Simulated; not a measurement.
# BiF3: a trial structure relaxed

Where does BiF3 go from the start given, Cu3Au (L1_2) type (Pm-3m, No. 221)?

Program: an electronic-structure code. Level of theory: DFT PBE, scalar-relativistic, plane waves, PAW. These are calculated values, not measurements.

### 1 Starting point

Symmetry: Pm-3m, No. 221, cubic system. The conventional cell has a = 3.714 Å, b = 3.714 Å, c = 3.714 Å, α = 90.00°, β = 90.00°, γ = 90.00°. Bi (site symmetry m-3m) is surrounded by 12 F at 2.63 Å. F (site symmetry 4/mmm) has 4 Bi at 2.63 Å and 8 F at 2.63 Å as nearest neighbours.

Coordinates:

```xyz
4
Lattice="3.7137 0.0000 0.0000 0.0000 3.7137 0.0000 0.0000 0.0000 3.7137" Properties=species:S:1:pos:R:3 pbc="T T T"
Bi    0.0000    0.0000    0.0000
F     0.0000    1.8569    1.8569
F     1.8569    0.0000    1.8569
F     1.8569    1.8569    0.0000
```

### 2 Quick check of gap, pressure and forces

input.yaml

```yaml
crystal:
  lattice:
    - [3.7137026972, 0.0, 0.0]
    - [0.0, 3.7137026972, 0.0]
    - [0.0, 0.0, 3.7137026972]
  atoms:
    - { symbol: Bi, position: [0.0, 0.0, 0.0] }
    - { symbol: F, position: [0.0, 0.5, 0.5] }
    - { symbol: F, position: [0.5, 0.0, 0.5] }
    - { symbol: F, position: [0.5, 0.5, 0.0] }
basis:
  ecutwfc: 420
kpoints:
  mp_grid: { grid: [6, 6, 6] }
hamiltonian:
  xc: pbe
scf:
  occupations: { method: gaussian, width: 0.1 }
  lower_state_search: "off"
output:
  forces: true
  stress: true
  eigenvalues: true
```

Launch:

```sh
$ dft run input.yaml --threads 1 --pin off --max-ram 2560MiB --backend cpu --events-out ev --progress --plain --runs-dir out
```

Log (excerpt; [...] marks lines left out):

```text
Warning: RAYON_NUM_THREADS=1 ignored (pool sized by the plan → 1); use --threads N
[...]
Pseudopotentials: kind: paw
Pseudopotential: Bi, paw, valence charge 15, recommended cutoff 420 eV (normal), Bi.paw
Pseudopotential: F, paw, valence charge 7, recommended cutoff 420 eV (normal), F.paw
Functional definition: PBE
[...]
Crystal: 4 atoms, lattice volume = 51.218 Å³
Basis set: ecut = 420 eV, 1021 PW (Γ), exchange–correlation on 50×50×50 points (8 copies of the dense FFT grid, shifted against one another)
Bands: 22, of which v1, the nominal top of the filled ones, is band 18 counted from 1 (17 counted from 0)
Symmetry: 48 space group operations
Space group: Pm-3m (ITA 221), of the structure as read, at distance tolerance 3.7e-5 Å
k-points: 20 of 216
[...]
SCF iter   1: F=—  HF=-14821.367513 eV  |F-HF|=—  |Δ(HF+E_count)|=         —  Δρ=3.33e-3  dr2=5.86e-3  ethr=1.77e-3  ⟨swp⟩=6.0  Hψ=2118  notcnv=0
[...]
SCF iter   6: F=-14821.365703 eV  HF=-14821.365703 eV  |F-HF|=1.23e-7  |Δ(HF+E_count)|=   2.12e-6  Δρ=9.72e-6  dr2=4.13e-8  ethr=2.78e-10  ⟨swp⟩=4.9  Hψ=2416  notcnv=0
[...]
SCF converged after 6 iterations
Free energy (F): -14821.365703 eV
[...]
E sigma→0 (E₀):  -14821.365703 eV
Fermi energy:    8.442877 eV
[...]
--- Forces (eV/Å), atoms counted from 1 ---
  atom   1  Bi    -0.00000000     0.00000000    -0.00000000
  atom   2  F      0.00000000     0.00000000     0.00000000
  atom   3  F      0.00000000    -0.00000000     0.00000000
  atom   4  F      0.00000000     0.00000000     0.00000000
[...]
--- Stress (GPa, compression-positive) ---
       -6.122535       0.000000       0.000000
        0.000000      -6.122535       0.000000
        0.000000      -0.000000      -6.122535
  P = ⅓ Tr σ = -6.1225 GPa (-61.225 kbar)
--- Band table (eV; the first three rows and the last of 20) ---
  k-point 0: bands = ["-14.9302", "-14.9302", "-14.7445", "-14.7445", "-14.7445", "-13.9700", "-12.4869", "-12.4869", "-1.0897", "3.4681", "3.4681", "3.4681", "5.5612", "5.5612", "5.5612", "6.9909", "6.9909", "6.9909", "14.4036", "14.4036", "14.4036", "18.2246"]
[...]
```

Wall time 1.7 s (1 thread of Arm Neoverse V1, shared host); peak memory 0.29 GiB.

From the probe: pressure -6.1 GPa, largest force 0.00 eV/Å, gap on this mesh 2.18 eV. With stress or forces this large, a rough relaxation on a coarse mesh goes ahead of the careful one.

### 3 Rough relaxation on the coarse mesh

input.yaml, as its differences from that of step 2:

```diff
@@ -23 +23,6 @@
   eigenvalues: true
+relax:
+  adjacent_minimum: "off"
+  f_tol: 0.04
+  max_steps: 70
+  cell: { stress_tol: 0.4 }
```

Launch:

```sh
$ dft run input.yaml --threads 1 --pin off --max-ram 2560MiB --backend cpu --events-out ev --progress --plain --runs-dir out
```

Log:

```text
Warning: RAYON_NUM_THREADS=1 ignored (pool sized by the plan → 1); use --threads N
Engine: dft, aarch64-unknown-linux-gnu
[... 4 set-up lines as earlier in the session ...]
  parameter kappa = 0.804
  parameter beta = 0.06672455060314922
  exchange = pbe_x(kappa = kappa, mu = beta*pi^2/3)
  correlation = pbe_c(beta = beta)
Crystal: 4 atoms, lattice volume = 51.218 Å³
Basis set: ecut = 420 eV, 1021 PW (Γ), exchange–correlation on 50×50×50 points (8 copies of the dense FFT grid, shifted against one another)
Bands: 22, of which v1, the nominal top of the filled ones, is band 18 counted from 1 (17 counted from 0)
[... 2 set-up lines as earlier in the session ...]
k-points: 20 of 216
Non-local potential: Bi, projectors of the file, l = 0: 2, l = 1: 2, l = 2: 2, l = 3: 2
Non-local potential: F, projectors of the file, l = 0: 2, l = 1: 2, l = 2: 1
PAW form: soft (Blöchl's): semilocal exchange-correlation on the pseudo side does not see the compensation charge
PAW one-centre angular grid: Bi, 590 points (default); XC on 64 Gauss nodes
PAW one-centre angular grid: F, 110 points (default); XC on 64 Gauss nodes
Initial density: superposition of atomic densities (neutral atoms: chi_scale 0, normalization atom), corrected by the library's trained network
Initial wavefunctions: pseudopotential atomic-orbital guess
Functional: x = pbe(κ = 0.804, μ = 0.2195149727645171), c = pbe(β = 0.06672455060314922)
SCF iter   1: F=—  HF=-14821.367513 eV  |F-HF|=—  |Δ(HF+E_count)|=         —  Δρ=3.33e-3  dr2=5.86e-3  ethr=1.77e-3  ⟨swp⟩=6.0  Hψ=2118  notcnv=0
preconditioner: auto → Resta (q_TF=auto, 2.573 Å⁻¹)  ε∞=3.9  [insulator: Δε(μ)=2.086 eV  Ē_g=18.180 eV  σ=0.100 eV  W_gap=1.00  n_scr=18 (ndim 8)  ℏωp=31.1 eV  f_vac=0.010  D(μ)=0.00/eV (n_scr^D=0)  ε∞_Penn≈3.9]
SCF iter   2: F=—  HF=-14821.366401 eV  |F-HF|=—  |Δ(HF+E_count)|=   1.11e-3  Δρ=1.89e-3  dr2=1.50e-3  ethr=1.63e-5  ⟨swp⟩=2.2  Hψ=896  notcnv=0
SCF iter   3: F=—  HF=-14821.366102 eV  |F-HF|=—  |Δ(HF+E_count)|=   2.99e-4  Δρ=7.99e-4  dr2=4.81e-4  ethr=4.18e-6  ⟨swp⟩=2.3  Hψ=636  notcnv=0
SCF iter   4: F=—  HF=-14821.365949 eV  |F-HF|=—  |Δ(HF+E_count)|=   1.53e-4  Δρ=1.94e-4  dr2=1.86e-5  ethr=1.34e-6  ⟨swp⟩=2.9  Hψ=698  notcnv=0
SCF iter   5: F=—  HF=-14821.365701 eV  |F-HF|=—  |Δ(HF+E_count)|=   2.49e-4  Δρ=6.71e-5  dr2=1.72e-6  ethr=5.17e-8  ⟨swp⟩=2.2  Hψ=619  notcnv=0
SCF iter   6: F=-14821.365703 eV  HF=-14821.365703 eV  |F-HF|=1.23e-7  |Δ(HF+E_count)|=   2.11e-6  Δρ=9.72e-6  dr2=4.13e-8  ethr=2.78e-10  ⟨swp⟩=4.8  Hψ=2423  notcnv=0
SCF 1 converged in 6 iterations: F = -14821.365703 eV  dr2 = 4.13e-8
relax step   1: F+E_penalty+E_count = -14821.36570282 eV  Δ(F+E_penalty+E_count) = +0.000e0 eV  max|allowed force component| = 9.874e-29 eV/Å  Δτ_max = 0.0000 Å  P = -6.123 GPa  Ω = 51.218 Å³  (6 SCF iters, dr2 threshold 1.00e-7 eV, accepted)
Crystal: 4 atoms, lattice volume = 46.091 Å³
Basis set: ecut = 420 eV, 895 PW (Γ), exchange–correlation on 50×50×50 points (8 copies of the dense FFT grid, shifted against one another)
Initial density: handed on by an earlier stage of this run
Initial wavefunctions: those handed on with the density
iter 1 solved again at ethr=1.25e-4 eV; its pass at ethr=3.10e-3 eV (dr2=4.50e-2 eV) is discarded
SCF iter   1: F=—  HF=-14821.405232 eV  |F-HF|=—  |Δ(HF+E_count)|=         —  Δρ=7.84e-3  dr2=4.45e-2  ethr=1.25e-4  ⟨swp⟩=1.0  Hψ=2445  notcnv=0
preconditioner: auto → Resta (q_TF=auto, 2.618 Å⁻¹)  ε∞=4.0  [insulator: Δε(μ)=2.428 eV  Ē_g=19.036 eV  σ=0.100 eV  W_gap=1.00  n_scr=18 (ndim 8)  ℏωp=32.8 eV  f_vac=0.004  D(μ)=0.00/eV (n_scr^D=0)  ε∞_Penn≈4.0]
SCF iter   2: F=—  HF=-14821.391443 eV  |F-HF|=—  |Δ(HF+E_count)|=   1.38e-2  Δρ=4.96e-3  dr2=1.36e-2  ethr=1.24e-4  ⟨swp⟩=2.0  Hψ=527  notcnv=0
SCF iter   3: F=—  HF=-14821.386651 eV  |F-HF|=—  |Δ(HF+E_count)|=   4.79e-3  Δρ=2.56e-3  dr2=2.23e-3  ethr=3.79e-5  ⟨swp⟩=2.0  Hψ=794  notcnv=0
SCF iter   4: F=—  HF=-14821.386116 eV  |F-HF|=—  |Δ(HF+E_count)|=   5.35e-4  Δρ=5.61e-4  dr2=1.10e-4  ethr=6.18e-6  ⟨swp⟩=2.2  Hψ=646  notcnv=0
SCF iter   5: F=—  HF=-14821.386019 eV  |F-HF|=—  |Δ(HF+E_count)|=   9.67e-5  Δρ=1.25e-4  dr2=5.76e-6  ethr=3.05e-7  ⟨swp⟩=2.2  Hψ=701  notcnv=0
SCF iter   6: F=-14821.386025 eV  HF=-14821.386025 eV  |F-HF|=2.21e-7  |Δ(HF+E_count)|=   5.71e-6  Δρ=1.89e-5  dr2=1.97e-7  ethr=1.11e-9  ⟨swp⟩=5.7  Hψ=2479  notcnv=0
SCF 2 converged in 6 iterations: F = -14821.386025 eV  dr2 = 1.97e-7
relax step   2: F+E_penalty+E_count = -14821.38602523 eV  Δ(F+E_penalty+E_count) = -2.032e-2 eV  max|allowed force component| = 1.183e-29 eV/Å  Δτ_max = 0.0000 Å  P = +7.607 GPa  Ω = 46.091 Å³  energy of the carried Pulay correction = +2.457e-2 eV  (6 SCF iters, dr2 threshold 4.00e-7 eV, rejected (line search))
Crystal: 4 atoms, lattice volume = 48.798 Å³
Basis set: ecut = 420 eV, 949 PW (Γ), exchange–correlation on 50×50×50 points (8 copies of the dense FFT grid, shifted against one another)
iter 1 solved again at ethr=4.32e-5 eV; its pass at ethr=3.10e-3 eV (dr2=1.55e-2 eV) is discarded
SCF iter   1: F=—  HF=-14821.435502 eV  |F-HF|=—  |Δ(HF+E_count)|=         —  Δρ=4.32e-3  dr2=1.51e-2  ethr=4.32e-5  ⟨swp⟩=1.0  Hψ=2441  notcnv=0
preconditioner: auto → Resta (q_TF=auto, 2.593 Å⁻¹)  ε∞=3.9  [insulator: Δε(μ)=2.487 eV  Ē_g=18.583 eV  σ=0.100 eV  W_gap=1.00  n_scr=18 (ndim 8)  ℏωp=31.9 eV  f_vac=0.010  D(μ)=0.00/eV (n_scr^D=0)  ε∞_Penn≈3.9]
SCF iter   2: F=—  HF=-14821.430946 eV  |F-HF|=—  |Δ(HF+E_count)|=   4.56e-3  Δρ=2.76e-3  dr2=4.73e-3  ethr=4.18e-5  ⟨swp⟩=1.1  Hψ=443  notcnv=0
SCF iter   3: F=—  HF=-14821.429337 eV  |F-HF|=—  |Δ(HF+E_count)|=   1.61e-3  Δρ=1.42e-3  dr2=7.10e-4  ethr=1.31e-5  ⟨swp⟩=2.1  Hψ=777  notcnv=0
SCF iter   4: F=—  HF=-14821.429185 eV  |F-HF|=—  |Δ(HF+E_count)|=   1.52e-4  Δρ=3.38e-4  dr2=4.39e-5  ethr=1.97e-6  ⟨swp⟩=2.1  Hψ=643  notcnv=0
SCF iter   5: F=—  HF=-14821.429093 eV  |F-HF|=—  |Δ(HF+E_count)|=   9.20e-5  Δρ=7.65e-5  dr2=2.45e-6  ethr=1.22e-7  ⟨swp⟩=2.1  Hψ=681  notcnv=0
SCF iter   6: F=—  HF=-14821.429049 eV  |F-HF|=—  |Δ(HF+E_count)|=   4.38e-5  Δρ=1.20e-5  dr2=9.16e-8  ethr=6.82e-9  ⟨swp⟩=2.0  Hψ=668  notcnv=0
SCF iter   7: F=—  HF=-14821.429050 eV  |F-HF|=—  |Δ(HF+E_count)|=   1.21e-7  Δρ=2.62e-6  dr2=3.30e-9  ethr=2.54e-10  ⟨swp⟩=2.1  Hψ=715  notcnv=0
SCF iter   8: F=-14821.429050 eV  HF=-14821.429050 eV  |F-HF|=4.37e-11  |Δ(HF+E_count)|=   2.15e-9  Δρ=3.22e-7  dr2=3.74e-11  ethr=7.11e-12  ⟨swp⟩=4.8  Hψ=1685  notcnv=0
SCF 3 converged in 8 iterations: F = -14821.429050 eV  dr2 = 3.74e-11
relax step   3: F+E_penalty+E_count = -14821.42904959 eV  Δ(F+E_penalty+E_count) = -6.335e-2 eV  max|allowed force component| = 7.124e-30 eV/Å  Δτ_max = 0.0000 Å  P = -0.545 GPa  Ω = 48.798 Å³  energy of the carried Pulay correction = +1.129e-2 eV  (8 SCF iters, accepted)
Crystal: 4 atoms, lattice volume = 48.573 Å³
iter 1 solved again at ethr=3.14e-7 eV; its pass at ethr=3.10e-3 eV (dr2=1.13e-4 eV) is discarded
SCF iter   1: F=—  HF=-14821.430674 eV  |F-HF|=—  |Δ(HF+E_count)|=         —  Δρ=3.45e-4  dr2=9.40e-5  ethr=3.14e-7  ⟨swp⟩=3.0  Hψ=2303  notcnv=0
preconditioner: auto → Resta (q_TF=auto, 2.595 Å⁻¹)  ε∞=4.0  [insulator: Δε(μ)=2.385 eV  Ē_g=18.611 eV  σ=0.100 eV  W_gap=1.00  n_scr=18 (ndim 8)  ℏωp=32.0 eV  f_vac=0.010  D(μ)=0.00/eV (n_scr^D=0)  ε∞_Penn≈4.0]
SCF iter   2: F=—  HF=-14821.430485 eV  |F-HF|=—  |Δ(HF+E_count)|=   1.89e-4  Δρ=2.18e-4  dr2=2.82e-5  ethr=2.61e-7  ⟨swp⟩=1.6  Hψ=547  notcnv=0
SCF iter   3: F=—  HF=-14821.430475 eV  |F-HF|=—  |Δ(HF+E_count)|=   9.58e-6  Δρ=1.18e-4  dr2=5.12e-6  ethr=7.84e-8  ⟨swp⟩=2.3  Hψ=770  notcnv=0
SCF iter   4: F=-14821.430474 eV  HF=-14821.430474 eV  |F-HF|=1.97e-8  |Δ(HF+E_count)|=   1.18e-6  Δρ=2.58e-5  dr2=2.53e-7  ethr=1.11e-9  ⟨swp⟩=4.5  Hψ=2372  notcnv=0
SCF 4 converged in 4 iterations: F = -14821.430474 eV  dr2 = 2.53e-7
relax step   4: F+E_penalty+E_count = -14821.43047396 eV  Δ(F+E_penalty+E_count) = -1.424e-3 eV  max|allowed force component| = 2.136e-29 eV/Å  Δτ_max = 0.0000 Å  P = +0.044 GPa  Ω = 48.573 Å³  energy of the carried Pulay correction = +1.236e-2 eV  (4 SCF iters, dr2 threshold 4.00e-7 eV, accepted)
Initial wavefunctions: pseudopotential atomic-orbital guess (no wavefunctions were taken with the density)
iter 1 solved again at ethr=1.15e-7 eV; its pass at ethr=3.10e-3 eV (dr2=4.16e-5 eV) is discarded
SCF iter   1: F=—  HF=-14821.421619 eV  |F-HF|=—  |Δ(HF+E_count)|=         —  Δρ=5.24e-4  dr2=1.83e-5  ethr=1.15e-7  ⟨swp⟩=3.5  Hψ=3477  notcnv=0
preconditioner: auto → Resta (q_TF=auto, 2.595 Å⁻¹)  ε∞=4.0  [insulator: Δε(μ)=2.394 eV  Ē_g=18.612 eV  σ=0.100 eV  W_gap=1.00  n_scr=18 (ndim 8)  ℏωp=32.0 eV  f_vac=0.010  D(μ)=0.00/eV (n_scr^D=0)  ε∞_Penn≈4.0]
SCF iter   2: F=—  HF=-14821.421461 eV  |F-HF|=—  |Δ(HF+E_count)|=   1.57e-4  Δρ=2.35e-4  dr2=5.63e-6  ethr=5.09e-8  ⟨swp⟩=2.0  Hψ=698  notcnv=0
SCF iter   3: F=—  HF=-14821.421501 eV  |F-HF|=—  |Δ(HF+E_count)|=   3.99e-5  Δρ=9.51e-5  dr2=5.70e-7  ethr=1.56e-8  ⟨swp⟩=1.9  Hψ=583  notcnv=0
SCF iter   4: F=—  HF=-14821.421497 eV  |F-HF|=—  |Δ(HF+E_count)|=   4.18e-6  Δρ=4.83e-6  dr2=1.10e-8  ethr=1.58e-9  ⟨swp⟩=2.0  Hψ=696  notcnv=0
SCF iter   5: F=-14821.421497 eV  HF=-14821.421497 eV  |F-HF|=1.84e-10  |Δ(HF+E_count)|=   4.76e-9  Δρ=9.07e-7  dr2=4.51e-10  ethr=7.11e-12  ⟨swp⟩=6.2  Hψ=2023  notcnv=0
SCF 5 converged in 5 iterations: F = -14821.421497 eV  dr2 = 4.51e-10
relax step   5: F+E_penalty+E_count = -14821.42149710 eV  Δ(F+E_penalty+E_count) = +8.977e-3 eV  max|allowed force component| = 1.413e-29 eV/Å  Δτ_max = 0.0000 Å  P = -0.370 GPa  Ω = 48.573 Å³  stress off target by 3.70e-1 GPa  SCF on the basis re-selected at this cell (its energy is not comparable with the rows above)  (5 SCF iters)
basis re-selected at this cell: Δ(F+E_penalty+E_count) = +8.977e-3 eV, ΔP = -0.414 GPa vs the last step (what re-selecting the basis moved, of the pressure what is left beyond the Pulay correction that the steps carried, after the strain that the cell walked since its last selection, with what the two solves' SCF thresholds leave and, on support functions, any second-order correction that the steps lacked; it is no measure of the basis error at this ecutwfc). This SCF's stress stands 3.70e-1 GPa from its target on what of the cell is left free (relax.cell.stress_tol is 4.00e-1 GPa) and its largest allowed force component is 1.41e-29 eV/Å (relax.f_tol is 4.00e-2 eV/Å): within both
SCF converged after 5 iterations
Free energy (F): -14821.421497 eV
Harris-Foulkes:  -14821.421497 eV  (|F-HF|=1.84e-10)
Internal energy: -14821.421497 eV  (E = F + TS)
E sigma→0 (E₀):  -14821.421497 eV
Fermi energy:    9.316453 eV
--- Per-component energies (eV) ---
  E_band       = -104.271444
  E_kinetic    = 917.625145
  E_local      = -2577.028090  (includes V_loc(G=0)·N_el)
  E_nonlocal   = 785.309340
  E_hartree    = 852.898980
  E_xc         = -391.766816
  E_vxc        = -452.113041  (∫ρ·V_xc dr)
  E_paw        = -11263.600383  (= ΣΔE_a)
  E_vpaw       = -483.868257  (= ΣTr[D̂ρ^β])
  E_aug_tail   = 0.006020  (compensation charges beyond the density's cutoff)
  E_ewald      = -3144.865692
  E_smearing   = -0.000000  (= −TS)
  E_closure    = -0.000000  (closes the sum)
  Σ components = -14821.421497   (vs F -14821.421497, Δ=0.00e0)
--- Forces (eV/Å), atoms counted from 1 ---
  atom   1  Bi     0.00000000    -0.00000000     0.00000000
  atom   2  F      0.00000000     0.00000000    -0.00000000
  atom   3  F      0.00000000    -0.00000000    -0.00000000
  atom   4  F     -0.00000000     0.00000000     0.00000000
  max |Σ_I F_I| component: 2.89e-29 eV/Å
--- Stress (GPa, compression-positive) ---
       -0.369975       0.000000      -0.000000
        0.000000      -0.369975      -0.000000
       -0.000000      -0.000000      -0.369975
  P = ⅓ Tr σ = -0.3700 GPa (-3.700 kbar)
--- Band table (eV; the first three rows and the last of 20) ---
  k-point 0: bands = ["-14.0070", "-14.0070", "-13.7625", "-13.7625", "-13.7625", "-13.4920", "-11.7617", "-11.7617", "-0.0823", "3.9771", "3.9771", "3.9771", "6.2135", "6.2135", "6.2135", "7.7353", "7.7353", "7.7353", "15.7421", "15.7421", "15.7421", "19.2641"]
  k-point 1: bands = ["-13.9840", "-13.9805", "-13.7714", "-13.7714", "-13.7621", "-13.3867", "-11.8586", "-11.7936", "-0.4263", "4.1669", "4.1669", "4.6009", "6.1518", "6.1591", "6.1591", "7.6497", "7.6679", "7.6679", "14.0907", "15.4224", "15.4224", "19.6716"]
  k-point 2: bands = ["-13.9430", "-13.9252", "-13.7892", "-13.7892", "-13.7611", "-13.1037", "-12.1206", "-11.8599", "-0.9584", "4.6755", "4.6755", "5.8660", "5.8904", "5.8904", "6.0335", "7.5329", "7.5708", "7.5708", "11.7561", "14.8246", "14.8246", "20.6169"]
  k-point 19: bands = ["-14.0739", "-14.0739", "-14.0739", "-13.7568", "-13.7568", "-11.9790", "-11.9790", "-11.9790", "0.4454", "2.7575", "2.7575", "2.7575", "4.3781", "7.1934", "7.1934", "7.1934", "8.1184", "8.1184", "14.6070", "14.6070", "14.6070", "22.4026"]
--- Relaxed structure (4 steps of the walk, 3 accepted, 1 SCFs on fresh bases) ---
  F+E_penalty+E_count = -14821.42149710 eV   max|allowed force component| = 1.413e-29 eV/Å   (the final SCF, on the basis selected at the relaxed cell)
  cell:  # Å, volume = 48.5734 Å³
    - [3.6486563919715334, 3.2901303216615278e-34, 1.6049416203226964e-34]
    - [5.456801509097168e-34, 3.6486563919715334, 0.0]
    - [2.8888949165808538e-34, 0.0, 3.6486563919715334]
  atoms:
    - { symbol: Bi, position: [-3.773318918020407e-46, 7.43117820768993e-48, -1.670479729331951e-47] }
    - { symbol: F, position: [2.457874427400783e-47, 0.5000000000000001, 0.5000000000000001] }
    - { symbol: F, position: [0.5000000000000001, -4.439996736405155e-47, 0.5000000000000001] }
    - { symbol: F, position: [0.5000000000000001, 0.5000000000000001, -1.0808660487612839e-47] }
```

Run time: 9.2 s. Hardware: 1 thread of Arm Neoverse V1, shared host; peak memory 0.3 GiB.

Relaxation path:

```
step  E - E(step 1) (eV/cell)  largest force component (eV/Å)  pressure (GPa)  volume (Å³)
   1                   0.0000                          0.0000           -6.12        51.22
   2                  -0.0203                          0.0000            7.61        46.09
   3                  -0.0633                          0.0000           -0.54        48.80
   4                  -0.0648                          0.0000            0.04        48.57
   5                  -0.0558                          0.0000           -0.37        48.57
```

Step 1 is the start. Step 5 repeats the geometry before it on a plane-wave basis chosen anew for that cell, so its energy need not be comparable with the rows above. Step 2 was tried and not accepted. The walk judges its steps with a correction for the finite basis (Pulay term) that this column leaves out, so accepted steps can climb here and lower ones be refused.

|  | before | after | change |
| --- | --- | --- | --- |
| a (Å) | 3.714 | 3.649 | -1.8 % |
| b (Å) | 3.714 | 3.649 | -1.8 % |
| c (Å) | 3.714 | 3.649 | -1.8 % |
| volume (Å³/atom) | 12.80 | 12.14 | -5.2 % |
| shortest distance (Å) | 2.626 | 2.580 | -1.8 % |
| space group (0.01 Å) | Pm-3m | Pm-3m | same |

The run keeps the 48 symmetry operations of the start, so it could not have lowered the symmetry.

### 4 The relaxation

input.yaml

```yaml
crystal:
  lattice:
    - [3.648656392, 0.0, 0.0]
    - [0.0, 3.648656392, 0.0]
    - [0.0, 0.0, 3.648656392]
  atoms:
    - { symbol: Bi, position: [0.0, 0.0, 0.0] }
    - { symbol: F, position: [0.0, 0.5, 0.5] }
    - { symbol: F, position: [0.5, 0.0, 0.5] }
    - { symbol: F, position: [0.5, 0.5, 0.0] }
basis:
  ecutwfc: 420
kpoints:
  mp_grid: { grid: [8, 8, 8] }
hamiltonian:
  xc: pbe
scf:
  occupations: { method: gaussian, width: 0.02 }
output:
  forces: true
  stress: true
  eigenvalues: true
relax:
  adjacent_minimum: "off"
  f_tol: 0.01
  max_steps: 80
  cell: { stress_tol: 0.05 }
```

Launch:

```sh
$ dft run input.yaml --threads 1 --pin off --max-ram 2560MiB --backend cpu --events-out ev --progress --plain --runs-dir out
```

Log (excerpt; [...] marks lines left out):

```text
Warning: RAYON_NUM_THREADS=1 ignored (pool sized by the plan → 1); use --threads N
[...]
[... 4 set-up lines as earlier in the session ...]
[...]
Crystal: 4 atoms, lattice volume = 48.573 Å³
Basis set: ecut = 420 eV, 949 PW (Γ), exchange–correlation on 50×50×50 points (8 copies of the dense FFT grid, shifted against one another)
Bands: 22, of which v1, the nominal top of the filled ones, is band 18 counted from 1 (17 counted from 0)
[... 1 set-up line as earlier in the session ...]
Space group: Pm-3m (ITA 221), of the structure as read, at distance tolerance 3.6e-5 Å
k-points: 35 of 512
[...]
SCF iter   1: F=—  HF=-14821.421700 eV  |F-HF|=—  |Δ(HF+E_count)|=         —  Δρ=2.52e-3  dr2=2.43e-3  ethr=1.77e-3  ⟨swp⟩=6.3  Hψ=3595  notcnv=0
[...]
--- Stress (GPa, compression-positive) ---
       -0.029659       0.000000       0.000000
        0.000000      -0.029659      -0.000000
        0.000000      -0.000000      -0.029659
  P = ⅓ Tr σ = -0.0297 GPa (-0.297 kbar)
--- Band table (eV; the first three rows and the last of 35) ---
[... band rows left out ...]
[...]
--- Relaxed structure (3 steps of the walk, 3 accepted, 1 SCFs on fresh bases) ---
  F+E_penalty+E_count = -14821.42153657 eV   max|allowed force component| = 7.165e-30 eV/Å   (the final SCF, on the basis selected at the relaxed cell)
  cell:  # Å, volume = 48.4387 Å³
    - [3.6452798528655515, 8.020006124210193e-35, 8.024708101613481e-36]
    - [8.020006124210193e-35, 3.6452798528655515, -8.024708101613482e-36]
    - [8.024708101613481e-36, -8.024708101613482e-36, 3.6452798528655515]
  atoms:
    - { symbol: Bi, position: [-1.6838848278003914e-36, 5.154749472974431e-38, 8.591249121563627e-38] }
    - { symbol: F, position: [9.278549050921393e-37, 0.5, 0.5] }
    - { symbol: F, position: [0.5, 1.8900748066630835e-37, 0.5] }
    - { symbol: F, position: [0.5, 0.5, 1.546424841825444e-37] }
```

It took 11 s on 1 thread of Arm Neoverse V1, shared host; peak memory 0.33 GiB.

Step by step:

| step | energy from step 1 (eV/cell) | largest force component (eV/Å) | pressure (GPa) | volume (Å³) |
| --- | --- | --- | --- | --- |
| 1 | 0.0000 | 0.0000 | -0.37 | 48.57 |
| 2 | -0.0013 | 0.0000 | 0.32 | 48.32 |
| 3 | -0.0008 | 0.0000 | 0.00 | 48.44 |
| 4 | 0.0000 | 0.0000 | -0.03 | 48.44 |

Step 1 is the start. Step 4 repeats the geometry before it on a plane-wave basis chosen anew for that cell, so its energy need not be comparable with the rows above.

|  | before | after | change |
| --- | --- | --- | --- |
| a (Å) | 3.649 | 3.645 | -0.1 % |
| b (Å) | 3.649 | 3.645 | -0.1 % |
| c (Å) | 3.649 | 3.645 | -0.1 % |
| volume (Å³/atom) | 12.14 | 12.11 | -0.3 % |
| shortest distance (Å) | 2.580 | 2.578 | -0.1 % |
| space group (0.01 Å) | Pm-3m | Pm-3m | same |

The run keeps the 48 symmetry operations of the start, so it could not have lowered the symmetry.

[end of part 1 of 2]
